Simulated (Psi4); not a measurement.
# TPSS/def2-SVP run of Si2NH6F (SMILES F[SiH2]N[SiH3])

What is the vertical ionisation energy of Si2NH6F at TPSS/def2-SVP? 

The calculation is run with Psi4 1.11.

## (1) Starting point

Si2NH6F: 10 atoms, total charge 0, spin state singlet. SMILES: `F[SiH2]N[SiH3]`. The coordinates come from a PBE0-D4/def2-TZVP relaxation. This is one conformer, not always the lowest.

Bond lengths: F1–Si2 1.602 Å, Si2–N3 1.706 Å, N3–Si4 1.733 Å, Si2–H5 1.480 Å, Si2–H6 1.478 Å, N3–H7 1.011 Å, Si4–H8 1.487 Å, Si4–H9 1.487 Å, Si4–H10 1.483 Å. Some angles: F1–Si2–N3 112.6°, Si2–N3–Si4 128.2°, F1–Si2–H5 106.0°, F1–Si2–H6 106.5°, N3–Si2–H5 109.3°, N3–Si2–H6 108.9°, Si2–N3–H7 115.6°, Si4–N3–H7 115.9°, N3–Si4–H8 110.9°, N3–Si4–H9 112.0°.

## (2) A single-point energy at TPSS/def2-SVP

Input file calc.in:

```
memory 1600 MB

molecule {
  0 1
  F     -1.561500     0.994300    -1.776700
  Si    -0.375000     1.301800    -0.745900
  N      0.514800    -0.094800    -0.335900
  Si     0.194800    -1.236100     0.928700
  H      0.517200     2.267200    -1.426700
  H     -1.010100     1.839400     0.475900
  H      1.264300    -0.336200    -0.970000
  H      1.391500    -1.422100     1.791600
  H     -0.186300    -2.569800     0.392000
  H     -0.924400    -0.683300     1.730300
  symmetry c1
}

set {
  basis def2-SVP
  puream true
  scf_type pk
  dft_radial_points 99
  dft_spherical_points 590
}

energy_value, wavefunction = energy("tpss", return_wfn=True)
print_variables()
```

The run is started by

```
psi4 -i calc.in -o calc.out -n 1
```

calc.out:

```text
[...]
  Running in c1 symmetry.
[...]
  Nuclear repulsion =  227.547223708042310
[...]
  Multiplicity = 1
[...]
  Nalpha       = 25
  Nbeta        = 25
[...]
    Number of basis functions: 94
[...]
   @RKS iter   1:  -736.72847775651405   -1.60250e-01   9.14693e-03 ADIIS/DIIS
[...]
   @RKS iter   8:  -737.04889349670100   -2.48109e-07   9.84561e-07 DIIS
[...]
    Orbital Energies [Eh]
    ---------------------
    Doubly Occupied:
       1A    -65.713737     2A    -65.687512     3A    -24.395551
       4A    -14.106121     5A     -5.152881     6A     -5.131394
       7A     -3.533684     8A     -3.531284     9A     -3.529759
      10A     -3.511067    11A     -3.509317    12A     -3.508860
      13A     -1.075374    14A     -0.792612    15A     -0.515849
      16A     -0.501694    17A     -0.429348    18A     -0.395557
      19A     -0.385804    20A     -0.371511    21A     -0.333027
      22A     -0.330821    23A     -0.318033    24A     -0.297947
      25A     -0.246966
[...]
  @RKS Final Energy:  -737.04889349670100
   => Energetics <=
    Nuclear Repulsion Energy =            227.5472237080423099
    One-Electron Energy =               -1472.5395294512777582
    Two-Electron Energy =                 569.5789960834131307
    DFT Exchange-Correlation Energy =     -61.6355838368787232
    Empirical Dispersion Energy =           0.0000000000000000
    VV10 Nonlocal Energy =                  0.0000000000000000
    Total Energy =                       -737.0488934967009982
[...]
 Multipole Moments:
 ------------------------------------------------------------------------------------
     Multipole            Electronic (a.u.)      Nuclear  (a.u.)        Total (a.u.)
 ------------------------------------------------------------------------------------
 L = 1.  Multiply by 2.5417464519 to convert [e a0] to [Debye]
 Dipole X            :         -3.1431488            3.7681617            0.6250129
 Dipole Y            :          2.5644202           -2.7034929           -0.1390728
 Dipole Z            :         -5.0081749            5.1070297            0.0988548
 Magnitude           :                                                    0.6478847
[...]
```

It took 23 s on 1 thread of Intel Xeon 6975P-C (Granite Rapids), shared host; peak memory 0.88 GiB.

## (3) The doublet cation

Input file job.inp:

```
memory 1.6 GB

molecule system {
  1 2
  F     -1.561500     0.994300    -1.776700
  Si    -0.375000     1.301800    -0.745900
  N      0.514800    -0.094800    -0.335900
  Si     0.194800    -1.236100     0.928700
  H      0.517200     2.267200    -1.426700
  H     -1.010100     1.839400     0.475900
  H      1.264300    -0.336200    -0.970000
  H      1.391500    -1.422100     1.791600
  H     -0.186300    -2.569800     0.392000
  H     -0.924400    -0.683300     1.730300
  units angstrom
  symmetry c1
}

set basis def2-SVP
set reference uks
set puream true
set scf_type pk
set dft_radial_points 99
set dft_spherical_points 590
set maxiter 100

energy("tpss")
```

The run is started by

```
psi4 -i job.inp -o job.out -n 1
```

job.out:

```text
[...]
  Running in c1 symmetry.
[...]
  Nuclear repulsion =  227.547223708042310
[...]
  Multiplicity = 2
[...]
  Nalpha       = 25
  Nbeta        = 24
[...]
    Number of basis functions: 94
[...]
   @UKS iter   1:  -736.41019669822128    1.58031e-01   8.30341e-03 ADIIS/DIIS
[...]
   @UKS iter  12:  -736.68506911519796   -5.32748e-08   8.27305e-07 DIIS
[...]
   @S^2 Observed:                7.557420160E-01
[...]
    Orbital Energies [Eh]
    ---------------------
    Alpha Occupied:
       1A    -65.920487     2A    -65.915782     3A    -24.595658
       4A    -14.419539     5A     -5.363127     6A     -5.362474
       7A     -3.743714     8A     -3.743632     9A     -3.741382
      10A     -3.740844    11A     -3.739118    12A     -3.737525
      13A     -1.272478    14A     -1.089861    15A     -0.761852
      16A     -0.748876    17A     -0.658845    18A     -0.622349
      19A     -0.617954    20A     -0.572902    21A     -0.570897
      22A     -0.536714    23A     -0.534558    24A     -0.532635
      25A     -0.488955
    Alpha Virtual:
[...]
  @UKS Final Energy:  -736.68506911519796
   => Energetics <=
    Nuclear Repulsion Energy =            227.5472237080423099
    One-Electron Energy =               -1461.2559413495096123
    Two-Electron Energy =                 558.3343680364840793
    DFT Exchange-Correlation Energy =     -61.3107195102147315
    Empirical Dispersion Energy =           0.0000000000000000
    VV10 Nonlocal Energy =                  0.0000000000000000
    Total Energy =                       -736.6850691151979618
  UHF NO Occupations:
  HONO-2 :   23  A 1.9994484
  HONO-1 :   24  A 1.9983655
[...]
 Multipole Moments:
 ------------------------------------------------------------------------------------
     Multipole            Electronic (a.u.)      Nuclear  (a.u.)        Total (a.u.)
 ------------------------------------------------------------------------------------
 L = 1.  Multiply by 2.5417464519 to convert [e a0] to [Debye]
 Dipole X            :         -2.2530826            3.7681617            1.5150791
 Dipole Y            :          1.5769795           -2.7034929           -1.1265135
 Dipole Z            :         -4.2321709            5.1070297            0.8748588
 Magnitude           :                                                    2.0808352
[...]
```

It took 49 s on 1 thread of Intel Xeon 6975P-C (Granite Rapids), shared host; peak memory 0.88 GiB.

## (4) What came out

At TPSS/def2-SVP:

| quantity | value |
| --- | --- |
| singlet Si2NH6F: total energy | -737.04889 Eh |
| singlet Si2NH6F: dipole moment | 1.65 D |
| singlet Si2NH6F: HOMO energy | -6.72 eV |
| singlet Si2NH6F: LUMO energy | -0.05 eV |
| singlet Si2NH6F: HOMO–LUMO gap | 6.67 eV |
| doublet cation: total energy | -736.68507 Eh |
| doublet cation: HOMO energy (highest over α and β) | -13.25 eV |
| doublet cation: LUMO energy (lowest over α and β) | -12.98 eV |
| doublet cation: ⟨S²⟩ | 0.756 |
| vertical ionisation energy (to the doublet cation) | 9.900 eV |

The vertical ionisation energy comes to 9.90 eV (228 kcal/mol). The negative HOMO energy of the first species, 6.72 eV, lies 3.18 eV below that difference.
